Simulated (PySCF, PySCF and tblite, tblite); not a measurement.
# C₆H₁₁Cl: conformers and averaged spectra, part 4 of 4

PySCF and tblite. Atoms count from 0.

### Step 24. Boltzmann average: properties at PBE0/pcSseg-1 in acetone

Job settings and geometry (Å):

```
{"job": {"study": "conf", "smiles": "ClC1CCCCC1", "search": {"seed": 1762, "n_embed": 90, "ff_keep": 14, "window": 4.0, "nmax": 5, "temps": [200, 250, 298.15, 350, 400], "t_ref": 298.15, "order": 0.002, "geom": true}, "level": {"nmr": {"xc": "PBE0", "basis": "pcSseg-1", "solvent": "acetone"}, "sp": {"xc": "PBE0", "basis": "def2-TZVP", "solvent": "acetone"}}, "kind": "conf"}, "charge": 0, "multiplicity": 1}
Cl    -2.999213     0.805054    -0.334266
C     -1.369271     0.295093     0.238585
C     -0.361690     1.407548     0.003932
C      1.030147     0.976710     0.461041
C      1.461525    -0.323102    -0.210007
C      0.434463    -1.427793     0.014957
C     -0.957797    -0.998927    -0.442590
H     -1.487037     0.123471     1.320543
H     -0.349298     1.641965    -1.074643
H     -0.687215     2.321042     0.524776
H      1.027500     0.838028     1.557396
H      1.754504     1.780620     0.254221
H      1.575971    -0.149992    -1.295259
H      2.450404    -0.636901     0.161149
H      0.731524    -2.348915    -0.511316
H      0.402721    -1.682948     1.089718
H     -0.962457    -0.832796    -1.533834
H     -1.703539    -1.781840    -0.236058
```

What it wrote:

```text
conformer  sym    E(xTB)   E(DFT)   G(298.15 K)  weight  dipole/D
    1     Cs      0.000    0.000    0.000   0.7751    3.166
    2     Cs      0.497    0.627    0.733   0.2249    2.942

mean shielding (ppm) by class
class atoms           200 K      250 K   298.15 K      350 K      400 K
  0 Cl 0            785.009    787.128    788.681    789.965    790.933
  1 C  1            118.293    118.242    118.205    118.174    118.151
  2 C  2,6          145.467    145.614    145.722    145.811    145.878
  3 C  3,5          157.142    157.421    157.625    157.794    157.921
  4 C  4            157.773    157.735    157.708    157.685    157.668
  5 H  7             27.434     27.403     27.381     27.362     27.348
  6 H  8,16          29.852     29.832     29.818     29.806     29.797
  7 H  9,17          29.325     29.336     29.344     29.351     29.356
  8 H  10,15         29.938     29.935     29.933     29.931      29.93
  9 H  11,14         29.551     29.549     29.548     29.547     29.547
 10 H  12            30.086     30.065      30.05     30.037     30.028
 11 H  13             29.82     29.832      29.84     29.847     29.852
```

Wall time 87 s (1 thread of Arm Neoverse V2, shared host). This counts the runs that the step sums up.

Against the first level, at 298 K (shieldings, ppm; largest changes first):

| atoms | PBE0/pcSseg-1 | PBE0/pcSseg-1 in acetone | change |
| --- | --- | --- | --- |
| Cl0 | 770 | 789 | +19 |
| C1 | 120.3 | 118.2 | -2.1 |
| C4 | 157.0 | 157.7 | +0.7 |
| H7 | 27.66 | 27.38 | -0.28 |
| C3, C5 | 157.9 | 157.6 | -0.2 |
| H10, H15 | 30.07 | 29.93 | -0.13 |
| H9, H17 | 29.46 | 29.34 | -0.12 |
| H13 | 29.93 | 29.84 | -0.09 |
| C2, C6 | 145.8 | 145.7 | -0.0 |
| H11, H14 | 29.53 | 29.55 | +0.01 |

Weights: from PBE0/def2-TZVP energies 1: 69 %, 2: 31 %; from PBE0/def2-TZVP in acetone energies 1: 78 %, 2: 22 % (with a dispersion term where the level has one and the same thermal terms, so they don't follow from the SCF energies alone). Times: 87 s and 87 s.

### Step 25. Shieldings, conformer 1: PBE0/pcSseg-1 in water

Job settings and geometry (Å):

```
{"job": {"xc": "PBE0", "basis": "pcSseg-1", "solvent": "water", "kind": "nmr", "pop": false}, "charge": 0, "multiplicity": 1}
Cl    -2.999213     0.805054    -0.334266
C     -1.369271     0.295093     0.238585
C     -0.361690     1.407548     0.003932
C      1.030147     0.976710     0.461041
C      1.461525    -0.323102    -0.210007
C      0.434463    -1.427793     0.014957
C     -0.957797    -0.998927    -0.442590
H     -1.487037     0.123471     1.320543
H     -0.349298     1.641965    -1.074643
H     -0.687215     2.321042     0.524776
H      1.027500     0.838028     1.557396
H      1.754504     1.780620     0.254221
H      1.575971    -0.149992    -1.295259
H      2.450404    -0.636901     0.161149
H      0.731524    -2.348915    -0.511316
H      0.402721    -1.682948     1.089718
H     -0.962457    -0.832796    -1.533834
H     -1.703539    -1.781840    -0.236058
```

What it wrote:

```text
coarse grid: 14960 points
cycle   1  E = -694.9167609790  dE =  6.736e-01  |g| = 3.704e-01  |ddm| = 3.658e+00
cycle   2  E = -694.9140459278  dE =  2.715e-03  |g| = 4.047e-01  |ddm| = 6.857e-01
cycle   3  E = -694.9544161324  dE = -4.037e-02  |g| = 3.796e-02  |ddm| = 3.445e-01
cycle   4  E = -694.9547132857  dE = -2.972e-04  |g| = 1.506e-02  |ddm| = 5.506e-02
cycle   5  E = -694.9547581688  dE = -4.488e-05  |g| = 3.021e-03  |ddm| = 1.787e-02
cycle   6  E = -694.9547597305  dE = -1.562e-06  |g| = 1.188e-03  |ddm| = 3.348e-03
final grid: 138088 points
cycle   7  E = -694.9976292383  dE = -4.651e-05  |g| = 7.939e-03  |ddm| = 2.742e-02
cycle   8  E = -694.9976219261  dE =  7.312e-06  |g| = 9.475e-03  |ddm| = 1.484e-02
cycle   9  E = -694.9976446572  dE = -2.273e-05  |g| = 8.946e-04  |ddm| = 8.388e-03
cycle  10  E = -694.9976447977  dE = -1.405e-07  |g| = 2.272e-04  |ddm| = 1.076e-03
cycle  11  E = -694.9976448091  dE = -1.142e-08  |g| = 5.964e-05  |ddm| = 2.306e-04
cycle  12  E = -694.9976448099  dE = -8.069e-10  |g| = 1.600e-05  |ddm| = 6.594e-05
converged SCF energy = -694.9976448099

GIAO shielding tensors (ppm)
atom      isotropic    diamagn.    paramagn.     s11        s22        s33       span
  0 Cl     778.702    1146.305    -367.604    573.626    684.653   1077.826    504.199
  1 C      118.354     244.861    -126.507     83.268    113.917    157.878     74.610
  2 C      144.948     246.401    -101.453    132.117    140.856    161.871     29.754
  3 C      156.178     246.074     -89.896    150.367    155.217    162.949     12.581
  4 C      157.941     246.335     -88.394    153.805    157.896    162.121      8.315
  5 C      156.178     246.073     -89.894    150.365    155.220    162.951     12.586
  6 C      144.945     246.403    -101.458    132.106    140.875    161.854     29.748
  7 H       27.518      29.559      -2.040     22.763     28.869     30.923      8.160
  8 H       29.920      29.794       0.127     26.186     29.753     33.822      7.636
  9 H       29.286      29.213       0.074     24.140     29.033     34.687     10.547
 10 H       29.936      29.919       0.017     25.956     28.090     35.763      9.807
 11 H       29.554      28.799       0.755     24.355     27.400     36.907     12.551
 12 H       30.157      29.857       0.301     26.665     27.827     35.980      9.316
 13 H       29.778      28.892       0.886     24.974     27.315     37.043     12.070
 14 H       29.555      28.799       0.755     24.357     27.400     36.908     12.551
 15 H       29.936      29.920       0.017     25.959     28.089     35.761      9.802
 16 H       29.920      29.793       0.127     26.184     29.753     33.822      7.638
 17 H       29.287      29.213       0.073     24.138     29.035     34.686     10.548
```

It took 19 s on 1 thread of Arm Neoverse V2, shared host; peak memory 1.1 GiB.

Key values: HOMO -8.28 eV, LUMO 0.85 eV; dipole 3.23 D.

### Step 26. Single-point energy, conformer 1: PBE0/def2-TZVP in water

Changed since step 25:

```diff
@@ -1,2 +1,2 @@
-{"job": {"xc": "PBE0", "basis": "pcSseg-1", "solvent": "water", "kind": "nmr", "pop": false}, "charge": 0, "multiplicity": 1}
+{"job": {"xc": "PBE0", "basis": "def2-TZVP", "solvent": "water", "kind": "sp"}, "charge": 0, "multiplicity": 1}
 Cl    -2.999213     0.805054    -0.334266
```

What it wrote:

```text
coarse grid: 14960 points
cycle   1  E = -695.1149003211  dE =  6.601e-01  |g| = 3.922e-01  |ddm| = 2.966e+00
cycle   2  E = -695.1099256419  dE =  4.975e-03  |g| = 4.318e-01  |ddm| = 8.186e-01
cycle   3  E = -695.1555545482  dE = -4.563e-02  |g| = 4.481e-02  |ddm| = 3.864e-01
cycle   4  E = -695.1559561955  dE = -4.016e-04  |g| = 2.107e-02  |ddm| = 8.119e-02
cycle   5  E = -695.1560452343  dE = -8.904e-05  |g| = 4.442e-03  |ddm| = 2.741e-02
cycle   6  E = -695.1560485507  dE = -3.316e-06  |g| = 1.937e-03  |ddm| = 4.671e-03
final grid: 138088 points
cycle   7  E = -695.1429976745  dE = -9.120e-05  |g| = 7.626e-03  |ddm| = 8.229e-02
cycle   8  E = -695.1429929228  dE =  4.752e-06  |g| = 8.591e-03  |ddm| = 1.441e-02
cycle   9  E = -695.1430110244  dE = -1.810e-05  |g| = 9.723e-04  |ddm| = 6.975e-03
cycle  10  E = -695.1430112163  dE = -1.919e-07  |g| = 2.447e-04  |ddm| = 1.206e-03
cycle  11  E = -695.1430112274  dE = -1.119e-08  |g| = 9.156e-05  |ddm| = 3.120e-04
cycle  12  E = -695.1430112294  dE = -1.937e-09  |g| = 2.027e-05  |ddm| = 9.145e-05
cycle  13  E = -695.1430112295  dE = -9.368e-11  |g| = 2.221e-06  |ddm| = 2.331e-05
converged SCF energy = -695.1430112295
```

It took 22 s on 1 thread of Arm Neoverse V2, shared host; peak memory 1.1 GiB.

This run: HOMO -8.18 eV, LUMO 0.78 eV; dipole 3.21 D.

### Step 27. Shieldings, conformer 2: PBE0/pcSseg-1 in water

Job settings and geometry (Å):

```
{"job": {"xc": "PBE0", "basis": "pcSseg-1", "solvent": "water", "kind": "nmr", "pop": false}, "charge": 0, "multiplicity": 1}
Cl     1.733868     0.424914    -1.867316
C      1.380118     0.469342    -0.087522
C      1.061095    -0.934303     0.405484
C     -0.273699    -1.444956    -0.124659
C     -1.405478    -0.468087     0.180823
C     -1.094153     0.929273    -0.347348
C      0.240260     1.440218     0.183298
H      2.313189     0.834249     0.363558
H      1.882925    -1.617123     0.140919
H      1.027882    -0.886803     1.509689
H     -0.490551    -2.436514     0.303450
H     -0.191285    -1.583117    -1.215918
H     -2.352537    -0.835506    -0.246141
H     -1.557652    -0.417913     1.275111
H     -1.050379     0.905143    -1.449295
H     -1.897194     1.633901    -0.078750
H      0.485143     2.427572    -0.237223
H      0.179689     1.566028     1.280185
```

What it wrote:

```text
coarse grid: 14960 points
cycle   1  E = -694.9144161426  dE =  6.702e-01  |g| = 3.800e-01  |ddm| = 3.637e+00
cycle   2  E = -694.9103360651  dE =  4.080e-03  |g| = 4.210e-01  |ddm| = 7.118e-01
cycle   3  E = -694.9542450272  dE = -4.391e-02  |g| = 3.653e-02  |ddm| = 3.616e-01
cycle   4  E = -694.9545213678  dE = -2.763e-04  |g| = 1.239e-02  |ddm| = 4.959e-02
cycle   5  E = -694.9545505103  dE = -2.914e-05  |g| = 3.462e-03  |ddm| = 1.574e-02
cycle   6  E = -694.9545527341  dE = -2.224e-06  |g| = 1.154e-03  |ddm| = 3.727e-03
final grid: 138088 points
cycle   7  E = -694.9969752425  dE = -4.759e-05  |g| = 7.946e-03  |ddm| = 2.852e-02
cycle   8  E = -694.9969678989  dE =  7.344e-06  |g| = 9.505e-03  |ddm| = 1.479e-02
cycle   9  E = -694.9969905782  dE = -2.268e-05  |g| = 8.734e-04  |ddm| = 8.414e-03
cycle  10  E = -694.9969907112  dE = -1.330e-07  |g| = 2.350e-04  |ddm| = 1.058e-03
cycle  11  E = -694.9969907238  dE = -1.257e-08  |g| = 5.734e-05  |ddm| = 2.313e-04
cycle  12  E = -694.9969907246  dE = -7.756e-10  |g| = 1.292e-05  |ddm| = 6.001e-05
converged SCF energy = -694.9969907246

GIAO shielding tensors (ppm)
atom      isotropic    diamagn.    paramagn.     s11        s22        s33       span
  0 Cl     828.942    1147.489    -318.547    589.436    826.493   1070.896    481.461
  1 C      117.095     246.768    -129.673     79.472    110.247    161.566     82.094
  2 C      148.445     245.932     -97.487    136.876    147.440    161.020     24.144
  3 C      162.725     245.571     -82.846    154.909    161.412    171.854     16.945
  4 C      157.077     245.627     -88.550    153.706    157.924    159.600      5.894
  5 C      162.728     245.577     -82.849    154.899    161.428    171.858     16.959
  6 C      148.436     245.935     -97.499    136.883    147.419    161.005     24.122
  7 H       26.796      29.603      -2.808     22.002     25.719     32.666     10.664
  8 H       29.464      29.159       0.305     24.911     27.791     35.692     10.781
  9 H       29.519      29.629      -0.111     25.768     26.999     35.789     10.021
 10 H       29.868      28.655       1.214     24.672     27.426     37.507     12.834
 11 H       29.539      29.348       0.191     25.625     29.176     33.817      8.191
 12 H       29.669      28.626       1.043     24.901     27.306     36.800     11.899
 13 H       30.035      29.627       0.408     25.983     27.961     36.162     10.179
 14 H       29.539      29.349       0.190     25.623     29.181     33.812      8.190
 15 H       29.868      28.654       1.214     24.672     27.425     37.507     12.835
 16 H       29.464      29.159       0.305     24.910     27.791     35.692     10.782
 17 H       29.519      29.629      -0.111     25.770     26.999     35.787     10.017
```

Wall time 19 s (1 thread of Arm Neoverse V2, shared host); peak memory 1.1 GiB.

This run: HOMO -8.19 eV, LUMO 1.00 eV; dipole 3.06 D.

### Step 28. Single-point energy, conformer 2: PBE0/def2-TZVP in water

Changed since step 27:

```diff
@@ -1,2 +1,2 @@
-{"job": {"xc": "PBE0", "basis": "pcSseg-1", "solvent": "water", "kind": "nmr", "pop": false}, "charge": 0, "multiplicity": 1}
+{"job": {"xc": "PBE0", "basis": "def2-TZVP", "solvent": "water", "kind": "sp"}, "charge": 0, "multiplicity": 1}
 Cl     1.733868     0.424914    -1.867316
```

What it wrote:

```text
coarse grid: 14960 points
cycle   1  E = -695.1111627702  dE =  6.576e-01  |g| = 4.027e-01  |ddm| = 3.032e+00
cycle   2  E = -695.1039469213  dE =  7.216e-03  |g| = 4.524e-01  |ddm| = 8.263e-01
cycle   3  E = -695.1542943491  dE = -5.035e-02  |g| = 4.318e-02  |ddm| = 4.108e-01
cycle   4  E = -695.1546624623  dE = -3.681e-04  |g| = 1.874e-02  |ddm| = 6.022e-02
cycle   5  E = -695.1547294193  dE = -6.696e-05  |g| = 5.877e-03  |ddm| = 1.992e-02
cycle   6  E = -695.1547365307  dE = -7.111e-06  |g| = 1.811e-03  |ddm| = 5.481e-03
final grid: 138088 points
cycle   7  E = -695.1414369663  dE = -9.358e-05  |g| = 7.763e-03  |ddm| = 7.947e-02
cycle   8  E = -695.1414313727  dE =  5.594e-06  |g| = 8.931e-03  |ddm| = 1.468e-02
cycle   9  E = -695.1414509644  dE = -1.959e-05  |g| = 9.798e-04  |ddm| = 7.734e-03
cycle  10  E = -695.1414511559  dE = -1.914e-07  |g| = 2.666e-04  |ddm| = 1.094e-03
cycle  11  E = -695.1414511697  dE = -1.388e-08  |g| = 1.008e-04  |ddm| = 2.800e-04
cycle  12  E = -695.1414511722  dE = -2.466e-09  |g| = 1.306e-05  |ddm| = 9.368e-05
cycle  13  E = -695.1414511722  dE = -3.911e-11  |g| = 2.524e-06  |ddm| = 1.623e-05
converged SCF energy = -695.1414511722
```

Run time: 24 s. Hardware: 1 thread of Arm Neoverse V2, shared host; peak memory 1 GiB.

This run: HOMO -8.11 eV, LUMO 0.97 eV; dipole 3.01 D.

### Step 29. The ensemble: properties at PBE0/pcSseg-1 in water

Changed since step 24:

```diff
@@ -1,2 +1,2 @@
-{"job": {"study": "conf", "smiles": "ClC1CCCCC1", "search": {"seed": 1762, "n_embed": 90, "ff_keep": 14, "window": 4.0, "nmax": 5, "temps": [200, 250, 298.15, 350, 400], "t_ref": 298.15, "order": 0.002, "geom": true}, "level": {"nmr": {"xc": "PBE0", "basis": "pcSseg-1", "solvent": "acetone"}, "sp": {"xc": "PBE0", "basis": "def2-TZVP", "solvent": "acetone"}}, "kind": "conf"}, "charge": 0, "multiplicity": 1}
+{"job": {"study": "conf", "smiles": "ClC1CCCCC1", "search": {"seed": 1762, "n_embed": 90, "ff_keep": 14, "window": 4.0, "nmax": 5, "temps": [200, 250, 298.15, 350, 400], "t_ref": 298.15, "order": 0.002, "geom": true}, "level": {"nmr": {"xc": "PBE0", "basis": "pcSseg-1", "solvent": "water"}, "sp": {"xc": "PBE0", "basis": "def2-TZVP", "solvent": "water"}}, "kind": "conf"}, "charge": 0, "multiplicity": 1}
 Cl    -2.999213     0.805054    -0.334266
```

What it wrote:

```text
conformer  sym    E(xTB)   E(DFT)   G(298.15 K)  weight  dipole/D
    1     Cs      0.000    0.000    0.000   0.7770    3.212
    2     Cs      0.497    0.634    0.740   0.2230    3.009

mean shielding (ppm) by class
class atoms           200 K      250 K   298.15 K      350 K      400 K
  0 Cl 0            786.211    788.339    789.903    791.199    792.177
  1 C  1            118.166    118.113    118.074    118.041    118.017
  2 C  2,6          145.469    145.617    145.726    145.816    145.884
  3 C  3,5          157.157    157.434    157.638    157.807    157.935
  4 C  4            157.812    157.775    157.748    157.726    157.709
  5 H  7              27.41      27.38     27.357     27.339     27.325
  6 H  8,16          29.852     29.833     29.819     29.807     29.798
  7 H  9,17          29.321     29.331     29.338     29.344     29.349
  8 H  10,15         29.926     29.923     29.921     29.919     29.918
  9 H  11,14         29.552     29.551     29.551      29.55      29.55
 10 H  12            30.084     30.064     30.048     30.036     30.026
 11 H  13            29.816     29.827     29.835     29.842     29.847
```

It took 84 s on 1 thread of Arm Neoverse V2, shared host. This counts the runs that the step sums up.

Against the first level, at 298 K (shieldings, ppm; largest changes first):

| atoms | PBE0/pcSseg-1 | PBE0/pcSseg-1 in water | change |
| --- | --- | --- | --- |
| Cl0 | 770 | 790 | +20 |
| C1 | 120.3 | 118.1 | -2.2 |
| C4 | 157.0 | 157.7 | +0.7 |
| H7 | 27.66 | 27.36 | -0.30 |
| C3, C5 | 157.9 | 157.6 | -0.2 |
| H10, H15 | 30.07 | 29.92 | -0.14 |
| H9, H17 | 29.46 | 29.34 | -0.13 |
| H13 | 29.93 | 29.84 | -0.10 |
| C2, C6 | 145.8 | 145.7 | -0.0 |
| H11, H14 | 29.53 | 29.55 | +0.02 |

Weights: from PBE0/def2-TZVP energies 1: 69 %, 2: 31 %; from PBE0/def2-TZVP in water energies 1: 78 %, 2: 22 % (with a dispersion term where the level has one and the same thermal terms, so they don't follow from the SCF energies alone). Times: 87 s and 84 s.

### Step 30. Summary of results

This closing draws on all 4 parts.

| quantity | value |
| --- | --- |
| conformers | 2; the first in weight is no. 1 (Cs), 69 % at 298 K |
| root-mean-square dipole | 2.33 D |
| averaged 13C shifts (PBE0/pcSseg-1) | 64.1, 38.6, 27.4, 26.6 ppm |
| averaged 1H shifts (PBE0/pcSseg-1) | 3.61, 1.80, 1.73, 1.45, 1.33, 1.21, 1.20 ppm |

Conformer 1 leads with 69 % at 298 K, and its share goes from 75 % at 200 K to 66 % at 400 K. Among conformers over 5 %, H7 differs by 0.75 ppm, while the average moves by 0.06 ppm from 200 to 400 K. Between PBE0/pcSseg-1 and PBE0/pcSseg-1 in cyclohexane, Cl0 changes most, by 8 ppm of raw shielding; the energies behind both averages, dispersion terms included where typed, rank the same conformer first. Going from PBE0/pcSseg-1 to PBE0/pcSseg-1 in chloroform moves Cl0 most, by 14 ppm of raw shielding; the energies behind both averages, dispersion terms included where typed, rank the same conformer first. Between PBE0/pcSseg-1 and PBE0/pcSseg-1 in acetone, Cl0 changes most, by 19 ppm of raw shielding; the energies behind both averages, dispersion terms included where typed, rank the same conformer first. Between PBE0/pcSseg-1 and PBE0/pcSseg-1 in water, Cl0 changes most, by 20 ppm of raw shielding; the energies behind both averages, dispersion terms included where typed, rank the same conformer first.
